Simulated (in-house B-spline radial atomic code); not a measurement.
**Ds⁴⁺: excited configurations in jj coupling**

Aim: the energies of several excited configurations of Ds⁴⁺ above a reference configuration, each from its own self-consistent run.

Method: Dirac-Hartree-Fock, average of configuration, Fermi nucleus, basis-set limit. Code: in-house B-spline radial atomic code version 1.

## 1. Starting point

```
element       : darmstadtium (Z = 110)
charge        : +4
electrons     : 106
configuration : 1s2 2s2 2p6 3s2 3p6 3d10 4s2 4p6 4d10 4f14 5s2 5p6 5d10 5f14 6s2 6p6 6d-4 6d+1 7s1
Hamiltonian   : Dirac-Coulomb
nucleus       : Fermi, rms radius 6.052 fm
```

In configurations, a minus sign after the shell means j = l − 1/2 and a plus sign j = l + 1/2; the count of electrons follows.

The configuration is taken from the isoelectronic series, and need not be the lowest at this charge.

The run's settings:

```ini
Z = 110
electrons = 106.0
configuration = 1s2 2s2 2p6 3s2 3p6 3d10 4s2 4p6 4d10 4f14 5s2 5p6 5d10 5f14 6s2 6p6 6d-4 6d+1 7s1
hamiltonian = dirac
method = hf
spin_polarised = False
nucleus = fermi
rms_radius = 6.0522139476378785
mass_number = 282
atomic_mass = 282.166174
speed_of_light = 137.035999084
```

This reference run was done before. Its total energy is -45032.879914 hartree, and its levels are (the highest eight at most):

```
orbital  occupation  energy (eV)  <r> (bohr)
  6s1/2           2      -184.06      0.9843
  6p1/2           2      -145.46       1.057
  5f5/2           6      -121.32      0.7426
  5f7/2           8      -115.24      0.7556
  6p3/2           4      -102.14       1.266
  6d3/2           4      -57.399       1.583
  6d5/2           1      -53.642       1.672
  7s1/2           1      -49.778       2.206
```

## 2. Run with 1s2 2s2 2p6 3s2 3p6 3d10 4s2 4p6 4d10 4f14 5s2 5p6 5d-3 5d+6 5f14 6s2 6p6 6d-4 6d+1 7s1 11d-1

The run's settings:

```ini
Z = 110
electrons = 106.0
configuration = 1s2 2s2 2p6 3s2 3p6 3d10 4s2 4p6 4d10 4f14 5s2 5p6 5d-3 5d+6 5f14 6s2 6p6 6d-4 6d+1 7s1 11d-1
hamiltonian = dirac
method = hf
spin_polarised = False
nucleus = fermi
rms_radius = 6.0522139476378785
mass_number = 282
atomic_mass = 282.166174
speed_of_light = 137.035999084
```

Results of the run (chosen fields of its result record, rounded):

```text
status: converged
iterations: 10
energy [hartree]: {"total": -45020.8802893, "kinetic": 62907.6045408, "nuclear": -123179.307319, "coulomb": 15897.9010926, "exact_exchange": -647.078603479}
breit [hartree]: {"gaunt": 82.53788, "retardation": -8.401374, "frequency_dependence": -2.353687}
qed [hartree]: {"self_energy": 78.63985, "uehling": -27.07994, "wichmann_kroll": 1.693744}
recoil [hartree]: 0.04333388
total_with_corrections [hartree]: -44895.8004766
orbitals [hartree, bohr; first row names the columns]:
  - ["name", "occ", "eps", "<r>"]
  - ["1s1/2", 2.0, -6736.5178, 0.010168]
  - ["2s1/2", 2.0, -1367.0245, 0.041707]
  - ["2p1/2", 2.0, -1328.1969, 0.032587]
  - ["2p3/2", 4.0, -968.39172, 0.04558]
  - ["3s1/2", 2.0, -370.10797, 0.11023]
  - ["3p1/2", 2.0, -351.70447, 0.10218]
  - ["3p3/2", 4.0, -264.46428, 0.12525]
  - ["3d3/2", 4.0, -236.1905, 0.10701]
  - ["3d5/2", 6.0, -221.03024, 0.11335]
  - ["4s1/2", 2.0, -108.39179, 0.23678]
  - ["4p1/2", 2.0, -99.471237, 0.23262]
  - ["4p3/2", 4.0, -74.583234, 0.27409]
  - ["4d3/2", 4.0, -60.744531, 0.26622]
  - ["4d5/2", 6.0, -56.641725, 0.27727]
  - ["4f5/2", 6.0, -38.508679, 0.25691]
  - ["4f7/2", 8.0, -37.329272, 0.2622]
  - ["5s1/2", 2.0, -30.151088, 0.47269]
  - ["5p1/2", 2.0, -26.086819, 0.48138]
  - ["5p3/2", 4.0, -19.189538, 0.56283]
  - ["5d3/2", 3.0, -13.319017, 0.60119]
  - ["5d5/2", 6.0, -12.281417, 0.62347]
  - ["5f5/2", 6.0, -5.1923481, 0.73181]
  - ["5f7/2", 8.0, -5.041863, 0.74095]
  - ["6s1/2", 2.0, -7.4548626, 0.9722]
  - ["6p1/2", 2.0, -6.002514, 1.0411]
  - ["6p3/2", 4.0, -4.344395, 1.2364]
  - ["6d3/2", 4.0, -2.6155548, 1.5077]
  - ["6d5/2", 1.0, -2.4656049, 1.5854]
  - ["7s1/2", 1.0, -2.2186762, 2.0969]
  - ["11d3/2", 1.0, -0.20588213, 17.714]
sum_r [bohr^k]: {"-1": 1120.552, "1": 67.20996, "2": 397.3528}
energy_minus_base [hartree]: 11.9996243
energy_minus_base_with_corrections [hartree]: 11.9835327
```

It took 3.3 s on 1 thread, shared host.

energy_minus_base is the energy less that of the reference run.

## 3. 1s2 2s2 2p6 3s2 3p6 3d10 4s2 4p6 4d10 4f14 5s2 5p6 5d10 5f14 6s2 6p6 6d+4 7s1 8s1

The run's settings:

```ini
Z = 110
electrons = 106.0
configuration = 1s2 2s2 2p6 3s2 3p6 3d10 4s2 4p6 4d10 4f14 5s2 5p6 5d10 5f14 6s2 6p6 6d+4 7s1 8s1
hamiltonian = dirac
method = hf
spin_polarised = False
nucleus = fermi
rms_radius = 6.0522139476378785
mass_number = 282
atomic_mass = 282.166174
speed_of_light = 137.035999084
```

From the record:

```text
status: converged
iterations: 26
energy [hartree]: {"total": -45031.3958042, "kinetic": 62918.2402243, "nuclear": -123258.684599, "coulomb": 15958.1921375, "exact_exchange": -649.143566822}
breit [hartree]: {"gaunt": 82.55596, "retardation": -8.403946, "frequency_dependence": -2.353139}
qed [hartree]: {"self_energy": 78.63764, "uehling": -27.07923, "wichmann_kroll": 1.6937}
recoil [hartree]: 0.04331316
total_with_corrections [hartree]: -44906.3015079
orbitals [hartree, bohr; first row names the columns]:
  - ["name", "occ", "eps", "<r>"]
  - ["1s1/2", 2.0, -6735.7882, 0.010168]
  - ["2s1/2", 2.0, -1366.3012, 0.041708]
  - ["2p1/2", 2.0, -1327.4719, 0.032587]
  - ["2p3/2", 4.0, -967.67076, 0.045581]
  - ["3s1/2", 2.0, -369.42838, 0.11023]
  - ["3p1/2", 2.0, -351.02276, 0.10218]
  - ["3p3/2", 4.0, -263.78881, 0.12526]
  - ["3d3/2", 4.0, -235.51345, 0.10702]
  - ["3d5/2", 6.0, -220.3499, 0.11336]
  - ["4s1/2", 2.0, -107.74675, 0.2368]
  - ["4p1/2", 2.0, -98.831365, 0.23263]
  - ["4p3/2", 4.0, -73.943454, 0.27415]
  - ["4d3/2", 4.0, -60.116523, 0.26604]
  - ["4d5/2", 6.0, -56.005683, 0.27734]
  - ["4f5/2", 6.0, -37.870759, 0.25706]
  - ["4f7/2", 8.0, -36.685493, 0.26235]
  - ["5s1/2", 2.0, -29.60272, 0.47364]
  - ["5p1/2", 2.0, -25.6034, 0.48306]
  - ["5p3/2", 4.0, -18.680112, 0.56458]
  - ["5d3/2", 4.0, -12.78717, 0.60184]
  - ["5d5/2", 6.0, -11.789881, 0.62684]
  - ["5f5/2", 6.0, -4.7861921, 0.73551]
  - ["5f7/2", 8.0, -4.595961, 0.75643]
  - ["6s1/2", 2.0, -7.0931542, 0.97988]
  - ["6p1/2", 2.0, -5.5372869, 1.039]
  - ["6p3/2", 4.0, -4.1208448, 1.2574]
  - ["6d5/2", 4.0, -2.245524, 1.6146]
  - ["7s1/2", 1.0, -1.9418068, 2.0153]
  - ["8s1/2", 1.0, -1.0186856, 4.2767]
sum_r [bohr^k]: {"-1": 1121.273, "1": 53.41261, "2": 66.13128}
energy_minus_base [hartree]: 1.48410944
energy_minus_base_with_corrections [hartree]: 1.48250138
```

Run time: 5.8 s. Hardware: 1 thread, shared host.

## 4. Configuration 1s2 2s2 2p6 3s2 3p6 3d10 4s2 4p6 4d10 4f14 5s2 5p6 5d10 5f14 6s2 6p6 6d-1 6d+3 7s1 8f+1

The run's settings:

```ini
Z = 110
electrons = 106.0
configuration = 1s2 2s2 2p6 3s2 3p6 3d10 4s2 4p6 4d10 4f14 5s2 5p6 5d10 5f14 6s2 6p6 6d-1 6d+3 7s1 8f+1
hamiltonian = dirac
method = hf
spin_polarised = False
nucleus = fermi
rms_radius = 6.0522139476378785
mass_number = 282
atomic_mass = 282.166174
speed_of_light = 137.035999084
```

From the record:

```text
status: converged
iterations: 9
energy [hartree]: {"total": -45030.930642, "kinetic": 62917.5549968, "nuclear": -123245.842346, "coulomb": 15946.1370768, "exact_exchange": -648.780369349}
breit [hartree]: {"gaunt": 82.55635, "retardation": -8.403824, "frequency_dependence": -2.353106}
qed [hartree]: {"self_energy": 78.63586, "uehling": -27.07863, "wichmann_kroll": 1.693665}
recoil [hartree]: 0.04331235
total_with_corrections [hartree]: -44905.837018
orbitals [hartree, bohr; first row names the columns]:
  - ["name", "occ", "eps", "<r>"]
  - ["1s1/2", 2.0, -6735.9, 0.010168]
  - ["2s1/2", 2.0, -1366.4116, 0.041708]
  - ["2p1/2", 2.0, -1327.5846, 0.032587]
  - ["2p3/2", 4.0, -967.77999, 0.045581]
  - ["3s1/2", 2.0, -369.53949, 0.11023]
  - ["3p1/2", 2.0, -351.13469, 0.10218]
  - ["3p3/2", 4.0, -263.90003, 0.12526]
  - ["3d3/2", 4.0, -235.62738, 0.10702]
  - ["3d5/2", 6.0, -220.46007, 0.11336]
  - ["4s1/2", 2.0, -107.85771, 0.2368]
  - ["4p1/2", 2.0, -98.945073, 0.23263]
  - ["4p3/2", 4.0, -74.054311, 0.27415]
  - ["4d3/2", 4.0, -60.232034, 0.26603]
  - ["4d5/2", 6.0, -56.114908, 0.27735]
  - ["4f5/2", 6.0, -37.983453, 0.25706]
  - ["4f7/2", 8.0, -36.796566, 0.26235]
  - ["5s1/2", 2.0, -29.713305, 0.47364]
  - ["5p1/2", 2.0, -25.721165, 0.48299]
  - ["5p3/2", 4.0, -18.788611, 0.56461]
  - ["5d3/2", 4.0, -12.905921, 0.60169]
  - ["5d5/2", 6.0, -11.895991, 0.62693]
  - ["5f5/2", 6.0, -4.9028987, 0.73686]
  - ["5f7/2", 8.0, -4.703557, 0.75551]
  - ["6s1/2", 2.0, -7.2047282, 0.98016]
  - ["6p1/2", 2.0, -5.6847219, 1.0423]
  - ["6p3/2", 4.0, -4.2116542, 1.256]
  - ["6d3/2", 1.0, -2.4735395, 1.5382]
  - ["6d5/2", 3.0, -2.3560977, 1.615]
  - ["7s1/2", 1.0, -2.1291208, 2.1228]
  - ["8f7/2", 1.0, -0.36409634, 9.1407]
sum_r [bohr^k]: {"-1": 1121.156, "1": 58.31109, "2": 141.1814}
energy_minus_base [hartree]: 1.9492716
energy_minus_base_with_corrections [hartree]: 1.9469913
```

It took 3.2 s on 1 thread, shared host.

## 5. Run with 1s2 2s2 2p6 3s2 3p6 3d10 4s2 4p6 4d10 4f14 5s2 5p6 5d10 5f-5 5f+8 6s2 6p6 6d-1 6d+4 7s2

The run's settings:

```ini
Z = 110
electrons = 106.0
configuration = 1s2 2s2 2p6 3s2 3p6 3d10 4s2 4p6 4d10 4f14 5s2 5p6 5d10 5f-5 5f+8 6s2 6p6 6d-1 6d+4 7s2
hamiltonian = dirac
method = hf
spin_polarised = False
nucleus = fermi
rms_radius = 6.0522139476378785
mass_number = 282
atomic_mass = 282.166174
speed_of_light = 137.035999084
```

From the record:

```text
status: converged
iterations: 10
energy [hartree]: {"total": -45030.1398248, "kinetic": 62919.2948886, "nuclear": -123245.824126, "coulomb": 15944.4876833, "exact_exchange": -648.098270965}
breit [hartree]: {"gaunt": 82.56579, "retardation": -8.405692, "frequency_dependence": -2.353464}
qed [hartree]: {"self_energy": 78.64434, "uehling": -27.08126, "wichmann_kroll": 1.693818}
recoil [hartree]: 0.04331712
total_with_corrections [hartree]: -44905.0329714
orbitals [hartree, bohr; first row names the columns]:
  - ["name", "occ", "eps", "<r>"]
  - ["1s1/2", 2.0, -6735.9229, 0.010168]
  - ["2s1/2", 2.0, -1366.4616, 0.041708]
  - ["2p1/2", 2.0, -1327.6259, 0.032588]
  - ["2p3/2", 4.0, -967.83311, 0.045581]
  - ["3s1/2", 2.0, -369.61883, 0.11023]
  - ["3p1/2", 2.0, -351.20504, 0.10218]
  - ["3p3/2", 4.0, -263.98097, 0.12526]
  - ["3d3/2", 4.0, -235.69067, 0.10701]
  - ["3d5/2", 6.0, -220.54378, 0.11336]
  - ["4s1/2", 2.0, -107.92989, 0.23678]
  - ["4p1/2", 2.0, -99.012086, 0.23262]
  - ["4p3/2", 4.0, -74.121046, 0.27413]
  - ["4d3/2", 4.0, -60.293282, 0.26598]
  - ["4d5/2", 6.0, -56.183103, 0.2773]
  - ["4f5/2", 6.0, -38.034105, 0.25728]
  - ["4f7/2", 8.0, -36.869219, 0.26227]
  - ["5s1/2", 2.0, -29.756554, 0.47311]
  - ["5p1/2", 2.0, -25.734748, 0.48228]
  - ["5p3/2", 4.0, -18.810673, 0.56343]
  - ["5d3/2", 4.0, -12.842885, 0.59945]
  - ["5d5/2", 6.0, -11.905427, 0.62438]
  - ["5f5/2", 5.0, -4.8563853, 0.72829]
  - ["5f7/2", 8.0, -4.6758595, 0.74666]
  - ["6s1/2", 2.0, -7.1071686, 0.97127]
  - ["6p1/2", 2.0, -5.545745, 1.0339]
  - ["6p3/2", 4.0, -4.0732088, 1.2481]
  - ["6d3/2", 1.0, -2.265343, 1.5292]
  - ["6d5/2", 4.0, -2.1530302, 1.6056]
  - ["7s1/2", 2.0, -1.9038407, 2.1421]
sum_r [bohr^k]: {"-1": 1121.156, "1": 51.95179, "2": 53.70304}
energy_minus_base [hartree]: 2.7400888
energy_minus_base_with_corrections [hartree]: 2.75103794
```

Run time: 3.1 s. Hardware: 1 thread, shared host.

## 6. 1s2 2s2 2p6 3s2 3p6 3d10 4s2 4p6 4d10 4f14 5s2 5p6 5d-3 5d+6 5f14 6s2 6p6 6d-3 6d+2 7s1 7d-1

The run's settings:

```ini
Z = 110
electrons = 106.0
configuration = 1s2 2s2 2p6 3s2 3p6 3d10 4s2 4p6 4d10 4f14 5s2 5p6 5d-3 5d+6 5f14 6s2 6p6 6d-3 6d+2 7s1 7d-1
hamiltonian = dirac
method = hf
spin_polarised = False
nucleus = fermi
rms_radius = 6.0522139476378785
mass_number = 282
atomic_mass = 282.166174
speed_of_light = 137.035999084
```

From the record:

```text
status: converged
iterations: 13
energy [hartree]: {"total": -45021.4794685, "kinetic": 62907.9949514, "nuclear": -123202.247776, "coulomb": 15919.3886952, "exact_exchange": -646.615338645}
breit [hartree]: {"gaunt": 82.53668, "retardation": -8.401436, "frequency_dependence": -2.353749}
qed [hartree]: {"self_energy": 78.64008, "uehling": -27.07995, "wichmann_kroll": 1.693746}
recoil [hartree]: 0.04333521
total_with_corrections [hartree]: -44896.4007637
orbitals [hartree, bohr; first row names the columns]:
  - ["name", "occ", "eps", "<r>"]
  - ["1s1/2", 2.0, -6736.3095, 0.010168]
  - ["2s1/2", 2.0, -1366.8153, 0.041707]
  - ["2p1/2", 2.0, -1327.9862, 0.032587]
  - ["2p3/2", 4.0, -968.18395, 0.04558]
  - ["3s1/2", 2.0, -369.89781, 0.11023]
  - ["3p1/2", 2.0, -351.49384, 0.10218]
  - ["3p3/2", 4.0, -264.25445, 0.12525]
  - ["3d3/2", 4.0, -235.978, 0.10702]
  - ["3d5/2", 6.0, -220.82151, 0.11335]
  - ["4s1/2", 2.0, -108.18199, 0.23678]
  - ["4p1/2", 2.0, -99.259257, 0.23262]
  - ["4p3/2", 4.0, -74.374055, 0.27409]
  - ["4d3/2", 4.0, -60.530982, 0.26628]
  - ["4d5/2", 6.0, -56.43435, 0.27727]
  - ["4f5/2", 6.0, -38.297776, 0.25691]
  - ["4f7/2", 8.0, -37.120106, 0.26221]
  - ["5s1/2", 2.0, -29.941764, 0.4727]
  - ["5p1/2", 2.0, -25.871288, 0.48144]
  - ["5p3/2", 4.0, -18.982945, 0.56279]
  - ["5d3/2", 3.0, -12.629416, 0.58479]
  - ["5d5/2", 6.0, -12.077554, 0.62338]
  - ["5f5/2", 6.0, -4.9783503, 0.73066]
  - ["5f7/2", 8.0, -4.8366782, 0.74179]
  - ["6s1/2", 2.0, -7.2449734, 0.97217]
  - ["6p1/2", 2.0, -5.7603955, 1.038]
  - ["6p3/2", 4.0, -4.157797, 1.2379]
  - ["6d3/2", 3.0, -2.8928911, 1.5182]
  - ["6d5/2", 2.0, -2.2613569, 1.5879]
  - ["7s1/2", 1.0, -2.0173051, 2.1114]
  - ["7d3/2", 1.0, -0.91436479, 3.7122]
sum_r [bohr^k]: {"-1": 1120.76, "1": 53.2865, "2": 62.73496}
energy_minus_base [hartree]: 11.4004451
energy_minus_base_with_corrections [hartree]: 11.3832457
```

It took 3.7 s on 1 thread, shared host.

## 7. Run with 1s2 2s2 2p6 3s2 3p6 3d10 4s2 4p6 4d10 4f14 5s2 5p6 5d-4 5d+5 5f14 6s2 6p6 6d-2 6d+3 7s1 10d-1

The run's settings:

```ini
Z = 110
electrons = 106.0
configuration = 1s2 2s2 2p6 3s2 3p6 3d10 4s2 4p6 4d10 4f14 5s2 5p6 5d-4 5d+5 5f14 6s2 6p6 6d-2 6d+3 7s1 10d-1
hamiltonian = dirac
method = hf
spin_polarised = False
nucleus = fermi
rms_radius = 6.0522139476378785
mass_number = 282
atomic_mass = 282.166174
speed_of_light = 137.035999084
```

From the record:

```text
status: converged
iterations: 10
energy [hartree]: {"total": -45021.6964574, "kinetic": 62910.1144358, "nuclear": -123183.865788, "coulomb": 15898.5525901, "exact_exchange": -646.497695214}
breit [hartree]: {"gaunt": 82.5481, "retardation": -8.401499, "frequency_dependence": -2.353032}
qed [hartree]: {"self_energy": 78.63839, "uehling": -27.07995, "wichmann_kroll": 1.693746}
recoil [hartree]: 0.04332966
total_with_corrections [hartree]: -44896.6073657
orbitals [hartree, bohr; first row names the columns]:
  - ["name", "occ", "eps", "<r>"]
  - ["1s1/2", 2.0, -6736.4767, 0.010168]
  - ["2s1/2", 2.0, -1366.9912, 0.041707]
  - ["2p1/2", 2.0, -1328.1724, 0.032587]
  - ["2p3/2", 4.0, -968.3515, 0.04558]
  - ["3s1/2", 2.0, -370.0852, 0.11023]
  - ["3p1/2", 2.0, -351.68632, 0.10218]
  - ["3p3/2", 4.0, -264.43972, 0.12525]
  - ["3d3/2", 4.0, -236.18363, 0.10701]
  - ["3d5/2", 6.0, -220.99807, 0.11336]
  - ["4s1/2", 2.0, -108.37305, 0.23678]
  - ["4p1/2", 2.0, -99.468947, 0.2326]
  - ["4p3/2", 4.0, -74.561349, 0.27411]
  - ["4d3/2", 4.0, -60.753182, 0.26595]
  - ["4d5/2", 6.0, -56.608426, 0.27758]
  - ["4f5/2", 6.0, -38.50217, 0.25695]
  - ["4f7/2", 8.0, -37.304923, 0.26221]
  - ["5s1/2", 2.0, -30.148483, 0.47276]
  - ["5p1/2", 2.0, -26.184429, 0.48201]
  - ["5p3/2", 4.0, -19.132328, 0.56284]
  - ["5d3/2", 4.0, -13.322843, 0.5986]
  - ["5d5/2", 5.0, -12.282969, 0.6225]
  - ["5f5/2", 6.0, -5.262063, 0.72675]
  - ["5f7/2", 8.0, -4.9962417, 0.74503]
  - ["6s1/2", 2.0, -7.455969, 0.97184]
  - ["6p1/2", 2.0, -5.9492531, 1.033]
  - ["6p3/2", 4.0, -4.3867863, 1.2384]
  - ["6d3/2", 2.0, -2.6057369, 1.503]
  - ["6d5/2", 3.0, -2.4640952, 1.5832]
  - ["7s1/2", 1.0, -2.2085596, 2.0913]
  - ["10d3/2", 1.0, -0.27135249, 13.334]
sum_r [bohr^k]: {"-1": 1120.593, "1": 62.92207, "2": 246.0356}
energy_minus_base [hartree]: 11.1834562
energy_minus_base_with_corrections [hartree]: 11.1766436
```

Wall time 3.5 s (1 thread, shared host).

## 8. Energies above the reference

| net move | configuration | energy above the reference (eV) | with Breit, QED, recoil (eV) | largest <r> (bohr) |
| --- | --- | --- | --- | --- |
| 4×6d3/2 → 3×6d5/2, 8s | 1s2 2s2 2p6 3s2 3p6 3d10 4s2 4p6 4d10 4f14 5s2 5p6 5d10 5f14 6s2 6p6 6d+4 7s1 8s1 | 40.385 | 40.341 | 4.28 |
| 3×6d3/2 → 2×6d5/2, 8f7/2 | 1s2 2s2 2p6 3s2 3p6 3d10 4s2 4p6 4d10 4f14 5s2 5p6 5d10 5f14 6s2 6p6 6d-1 6d+3 7s1 8f+1 | 53.042 | 52.980 | 9.14 |
| 5f5/2, 3×6d3/2 → 3×6d5/2, 7s | 1s2 2s2 2p6 3s2 3p6 3d10 4s2 4p6 4d10 4f14 5s2 5p6 5d10 5f-5 5f+8 6s2 6p6 6d-1 6d+4 7s2 | 74.562 | 74.860 | 2.14 |
| 5d5/2, 2×6d3/2 → 10d3/2, 2×6d5/2 | 1s2 2s2 2p6 3s2 3p6 3d10 4s2 4p6 4d10 4f14 5s2 5p6 5d-4 5d+5 5f14 6s2 6p6 6d-2 6d+3 7s1 10d-1 | 304.32 | 304.13 | 13.3 |
| 5d3/2, 6d3/2 → 6d5/2, 7d3/2 | 1s2 2s2 2p6 3s2 3p6 3d10 4s2 4p6 4d10 4f14 5s2 5p6 5d-3 5d+6 5f14 6s2 6p6 6d-3 6d+2 7s1 7d-1 | 310.22 | 309.75 | 3.71 |
| 5d3/2 → 11d3/2 | 1s2 2s2 2p6 3s2 3p6 3d10 4s2 4p6 4d10 4f14 5s2 5p6 5d-3 5d+6 5f14 6s2 6p6 6d-4 6d+1 7s1 11d-1 | 326.53 | 326.09 | 17.7 |

The lowest of them is 4×6d3/2 → 3×6d5/2, 8s at 40.385 eV and the highest 5d3/2 → 11d3/2 at 326.53 eV. Koopmans' estimate of the ionisation threshold is 49.778 eV; 5 configurations exceed it by over 2 % and could autoionise. Two partly filled shells share a symmetry and can mix in the average, which may lower the energy, for: 4×6d3/2 → 3×6d5/2, 8s; 5d5/2, 2×6d3/2 → 10d3/2, 2×6d5/2; 5d3/2, 6d3/2 → 6d5/2, 7d3/2; 5d3/2 → 11d3/2. These are averages over configurations, without correlation, not spectroscopic levels.
